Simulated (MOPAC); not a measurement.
Settings test, MOPAC on B2SbAs

Simulated with MOPAC 23.2.5. This is a test of settings. The cell was built from a prototype and was relaxed with r2SCAN in plane waves (unnamed code). It may be hypothetical. All runs are without spin polarisation.

It is trigonal, R3m (No. 160); a = 3.555 Å, c = 17.436 Å in the conventional setting, 15.90 Å³ an atom. As is surrounded by 4 B at 2.06–2.16 Å; Sb is surrounded by 4 B at 2.21–2.28 Å; B is surrounded by 3 As at 2.16 Å and 1 Sb at 2.28 Å; B is surrounded by 1 As at 2.06 Å and 3 Sb at 2.21 Å.

The base run uses PM7 on a cluster of 108 atoms.

```
PM7 1SCF GRADIENTS AUX(PRECISION=6) THREADS=1
crystal as a cluster of 3x3x1 conventional cells

As 1.777449 1 1.026211 1 -11.600998 1
Sb 1.777449 1 1.026211 1 -2.918910 1
B 1.777449 1 1.026211 1 -0.639431 1
B 1.777449 1 1.026211 1 -9.541967 1
As 0.000000 1 4.104844 1 -11.600998 1
Sb -0.000000 1 4.104844 1 -2.918910 1
B -0.000000 1 4.104844 1 -0.639431 1
B 0.000000 1 4.104844 1 -9.541967 1
As 0.000000 1 2.052422 1 -5.788926 1
Sb -0.000000 1 2.052422 1 -14.543055 1
B -0.000000 1 2.052422 1 -12.263575 1
B 0.000000 1 2.052422 1 -3.729895 1
As 0.000000 1 0.000000 1 -17.413070 1
Sb -0.000000 1 0.000000 1 -8.730982 1
B 0.000000 1 0.000000 1 -6.451503 1
B -0.000000 1 0.000000 1 -15.354040 1
As -1.777449 1 7.183477 1 -11.600998 1
Sb -1.777449 1 7.183477 1 -2.918910 1
B -1.777449 1 7.183477 1 -0.639431 1
B -1.777449 1 7.183477 1 -9.541967 1
As -1.777449 1 5.131055 1 -5.788926 1
Sb -1.777449 1 5.131055 1 -14.543055 1
[... 72 lines left out ...]
B 5.332348 1 5.131055 1 -12.263575 1
B 5.332348 1 5.131055 1 -3.729895 1
As 5.332348 1 3.078633 1 -17.413070 1
Sb 5.332348 1 3.078633 1 -8.730982 1
B 5.332348 1 3.078633 1 -6.451503 1
B 5.332348 1 3.078633 1 -15.354040 1
As 3.554899 1 8.209688 1 -5.788926 1
Sb 3.554899 1 8.209688 1 -14.543055 1
B 3.554899 1 8.209688 1 -12.263575 1
B 3.554899 1 8.209688 1 -3.729895 1
As 3.554899 1 6.157266 1 -17.413070 1
Sb 3.554899 1 6.157266 1 -8.730982 1
B 3.554899 1 6.157266 1 -6.451503 1
B 3.554899 1 6.157266 1 -15.354040 1
Tv -5.332348 1 9.235898 1 0.000000 1
Tv 10.664697 1 0.000000 1 0.000000 1
Tv 0.000000 1 0.000000 1 -17.436216 1
```

Command: `mopac run.mop`. It took 31 s on 1 thread of Arm Neoverse V2 (shared host), peak memory 0.11 GiB.

It converged with a gap of 7.17 eV. MOPAC's gap is a Hartree-Fock orbital gap, usually far wider than a measured one, and its energy is the heat of formation.

Each further run moved one setting: method (Hamiltonian); ITRY (limit on SCF cycles); cluster (size of the cluster in conventional cells). Changes are from the base run, which isn't itself converged in every setting; energies of another Hamiltonian, functional, basis or charge aren't compared.

| setting | how it ended | gap change (eV) | energy change (meV/atom) | time (s) |
| --- | --- | --- | --- | --- |
| method = PM6-ORG | refused | – | – | 0.03 |
| method = MNDOD | refused | – | – | 0.03 |
| method = PM3 | converged | -4.00 | – | 18 |
| method = RM1 | refused | – | – | 0.03 |
| ITRY = 3 (poor on purpose) | not converged | – | – | 2.8 |
| cluster = 1x1x1 (poor on purpose) | refused | – | – | 0.03 |

With method = PM6-ORG nothing was computed: the Hamiltonian has no parameters for an element here. With method = MNDOD nothing was computed: the Hamiltonian has no parameters for an element here. With method = RM1 nothing was computed: the Hamiltonian has no parameters for an element here. With ITRY = 3 the cycle ended unconverged. With cluster = 1x1x1 nothing was computed: the program stopped at its input check.

The end of the log, shortened, for method = PM6-ORG:

```
          CARTESIAN COORDINATES
    NO.       ATOM           X           Y           Z
          DATA ARE NOT AVAILABLE FOR ELEMENT NO.  5
          DATA ARE NOT AVAILABLE FOR ELEMENT NO. 33
          DATA ARE NOT AVAILABLE FOR ELEMENT NO. 51
          Parameters for some elements are missing
           Empirical Formula: As27 Sb27 B54  =   108 atoms
 *     Error and normal termination messages reported in this calculation     *
 * Parameters for some elements are missing                                   *
 * JOB ENDED NORMALLY                                                         *
 TOTAL JOB TIME:             0.01 SECONDS
 == MOPAC DONE ==
```

No spin-orbit coupling is included; it can move band edges with weight on the heavy atoms by tenths of an eV.
